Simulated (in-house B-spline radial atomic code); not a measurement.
**Cl¹³⁺: a test of the number of damped steps**

How far can the number of damped steps be changed before the Cl¹³⁺ run goes wrong?

Program: in-house B-spline radial atomic code version 1. Level of theory: non-relativistic Hartree-Fock, spin-polarised, average of configuration, point nucleus, basis-set limit. These are calculated values, not measurements, unless marked.

**1. What is computed**

- element: chlorine (Z = 17)
- charge: +13
- electrons: 4
- configuration: [He] 2s2
- Hamiltonian: non-relativistic
- nucleus: point

Outer shells as boxes (Hund's rule):

[He] 2s2
```
[He] core
2s [↑↓]
```

Where spins are not typed, each open shell is filled with up spins first.

A run counts as converged when the orbital gradient is under the tolerance times 17 hartree (or under the basis's noise floor) and the energy moved by less than 1e-8 hartree times the root of its size. Energy differences under 1e-06 hartree are noise.

**2. Reference run with standard settings**

Settings, as recorded:

```ini
Z = 17
electrons = 4.0
configuration = [He] 2s2
hamiltonian = nr
method = hf
spin_polarised = True
knot_spacing = 0.22
spline_order = 8
gauss_points = 12
box_radius = 4.38
max_iterations = 70
damping = 0.5
damped_steps = 3
diis_vectors = 10
tolerance = 1e-08
start = Thomas-Fermi
```

The run is started by

```sh
$ python run_scf.py task.json out
```

task.json lists these runs, among others, and the program works through them in turn.

Results of the run (chosen fields of its result record, rounded):

```text
{
  "status": "converged",
  "scf [iteration, energy, orbital gradient]": [
    [1, -333.698314907, 1.26],
    [2, -335.356515228, 0.017],
    [3, -335.356899139, 0.00898],
    [4, -335.357003158, 0.00474],
    [5, -335.357041785, 0.000264],
    [6, -335.357041866, 7.54e-06],
    [7, -335.357041866, 4.92e-08]
  ],
  "energy [hartree]": {"total": -335.357041866, "kinetic": 335.357041666, "nuclear": -695.783644966, "coulomb": 38.4018097572, "exact_exchange": -13.3322483234},
  "orbitals [hartree, bohr; up spins, the down spins are equal]": [
    ["name", "occ", "eps", "<r>"],
    ["1s up", 1.0, -127.87064, 0.090353],
    ["2s up", 1.0, -27.273104, 0.38819]
  ],
  "sum_r [bohr^k]": {"-1": 40.92845, "1": 0.9570814, "2": 0.3737392},
  "density_at_nucleus [bohr^-3]": 3305.132,
  "spin_density_at_nucleus [bohr^-3]": 0.0,
  "mass_velocity [hartree]": -5.949166,
  "darwin [hartree]": 4.699896,
  "specific_mass_shift [hartree m_e]": 0.0
}
```

It took 0.03 s on 1 thread, shared host.

**3. Number of damped steps 0**

The settings differ from step 2 so:

```diff
@@ -12,3 +12,3 @@
 damping = 0.5
-damped_steps = 3
+damped_steps = 0
 diis_vectors = 10
```

Results of the run:

```text
{
  "status": "converged",
  "scf [iteration, energy, orbital gradient]": [
    [1, -333.698314907, 1.26],
    [2, -335.356515228, 0.017],
    [3, -335.357041223, 0.000765],
    [4, -335.357041866, 1.65e-05],
    [5, -335.357041866, 1.27e-07]
  ],
  "energy [hartree]": {"total": -335.357041866, "kinetic": 335.357041872, "nuclear": -695.783645188, "coulomb": 38.4018097758, "exact_exchange": -13.332248325},
  "orbitals [hartree, bohr; up spins, the down spins are equal]": [
    ["name", "occ", "eps", "<r>"],
    ["1s up", 1.0, -127.87064, 0.090353],
    ["2s up", 1.0, -27.273104, 0.38819]
  ],
  "sum_r [bohr^k]": {"-1": 40.92845, "1": 0.9570814, "2": 0.3737392},
  "energy_minus_base [hartree]": 3.58113539e-12
}
```

Wall time 0.02 s (1 thread, shared host).

energy_minus_base is the energy less that of the reference run.

**4. Number of damped steps 1**

The settings differ from step 3 so:

```diff
@@ -12,3 +12,3 @@
 damping = 0.5
-damped_steps = 0
+damped_steps = 1
 diis_vectors = 10
```

Results of the run:

```text
{
  "status": "converged",
  "scf [iteration, energy, orbital gradient]": [
    [1, -333.698314907, 1.26],
    [2, -335.356515228, 0.017],
    [3, -335.357040817, 0.000952],
    [4, -335.357041865, 2.8e-05],
    [5, -335.357041866, 1.87e-07],
    [6, -335.357041866, 2.03e-09]
  ],
  "energy [hartree]": {"total": -335.357041866, "kinetic": 335.357041879, "nuclear": -695.783645199, "coulomb": 38.4018097841, "exact_exchange": -13.3322483301},
  "orbitals [hartree, bohr; up spins, the down spins are equal]": [
    ["name", "occ", "eps", "<r>"],
    ["1s up", 1.0, -127.87064, 0.090353],
    ["2s up", 1.0, -27.273104, 0.38819]
  ],
  "sum_r [bohr^k]": {"-1": 40.92845, "1": 0.9570814, "2": 0.3737392},
  "energy_minus_base [hartree]": 3.24007488e-12
}
```

Wall time 0.03 s (1 thread, shared host).

**5. Number of damped steps 8**

The settings differ from step 4 so:

```diff
@@ -12,3 +12,3 @@
 damping = 0.5
-damped_steps = 1
+damped_steps = 8
 diis_vectors = 10
```

Results of the run:

```text
{
  "status": "converged",
  "scf [iteration, energy, orbital gradient]": [
    [1, -333.698314907, 1.26],
    [2, -335.356515228, 0.017],
    [3, -335.356899139, 0.00898],
    [4, -335.357003158, 0.00474],
    [5, -335.357031358, 0.0025],
    [6, -335.35703901, 0.00132],
    [7, -335.357041089, 0.000697],
    [8, -335.357041654, 0.000368],
    [9, -335.357041808, 0.000194],
    [10, -335.357041866, 1.07e-05],
    [11, -335.357041866, 2.75e-07],
    [12, -335.357041866, 1.75e-09]
  ],
  "energy [hartree]": {"total": -335.357041866, "kinetic": 335.35704186, "nuclear": -695.783645178, "coulomb": 38.4018097821, "exact_exchange": -13.3322483297},
  "orbitals [hartree, bohr; up spins, the down spins are equal]": [
    ["name", "occ", "eps", "<r>"],
    ["1s up", 1.0, -127.87064, 0.090353],
    ["2s up", 1.0, -27.273104, 0.38819]
  ],
  "sum_r [bohr^k]": {"-1": 40.92845, "1": 0.9570814, "2": 0.3737392},
  "energy_minus_base [hartree]": 3.35376171e-12
}
```

Run time: 0.04 s. Hardware: 1 thread, shared host.

**6. Number of damped steps 30**

The settings differ from step 5 so:

```diff
@@ -12,3 +12,3 @@
 damping = 0.5
-damped_steps = 8
+damped_steps = 30
 diis_vectors = 10
```

Results of the run:

```text
{
  "status": "converged",
  "scf [iteration, energy, orbital gradient]": [
    [1, -333.698314907, 1.26],
    [2, -335.356515228, 0.017],
    [3, -335.356899139, 0.00898],
    [4, -335.357003158, 0.00474],
    [5, -335.357031358, 0.0025],
    [6, -335.35703901, 0.00132],
    [7, -335.357041089, 0.000697],
    [8, -335.357041654, 0.000368],
    [9, -335.357041808, 0.000194],
    [10, -335.35704185, 0.000102],
    [11, -335.357041862, 5.4e-05],
    [12, -335.357041865, 2.85e-05],
    [13, -335.357041866, 1.5e-05],
    [14, -335.357041866, 7.92e-06],
    [15, -335.357041866, 4.18e-06],
    [16, -335.357041866, 2.2e-06],
    [17, -335.357041866, 1.16e-06],
    [18, -335.357041866, 6.12e-07],
    [19, -335.357041866, 3.23e-07],
    [20, -335.357041866, 1.7e-07],
    [21, -335.357041866, 8.97e-08]
  ],
  "energy [hartree]": {"total": -335.357041866, "kinetic": 335.357039933, "nuclear": -695.783643087, "coulomb": 38.401809562, "exact_exchange": -13.3322482744},
  "orbitals [hartree, bohr; up spins, the down spins are equal]": [
    ["name", "occ", "eps", "<r>"],
    ["1s up", 1.0, -127.87064, 0.090353],
    ["2s up", 1.0, -27.273104, 0.38819]
  ],
  "sum_r [bohr^k]": {"-1": 40.92845, "1": 0.9570814, "2": 0.3737392},
  "energy_minus_base [hartree]": 3.46744855e-12
}
```

Wall time 0.07 s (1 thread, shared host).

**7. What each setting did**

| run | outcome | iterations | energy less the reference (hartree) |
| --- | --- | --- | --- |
| reference | converged | 7 | 0 |
| number of damped steps 0 | converged | 5 | below noise |
| number of damped steps 1 | converged | 6 | below noise |
| number of damped steps 8 | converged | 12 | below noise |
| number of damped steps 30 | converged | 21 | below noise |

Of 4 changed inputs, 4 gave the reference energy within 1e-05 hartree. Among the runs that reach the reference energy the iterations number 5 to 21, against 7: this setting changes the number of steps, not the answer. No value tried here spoils the result.
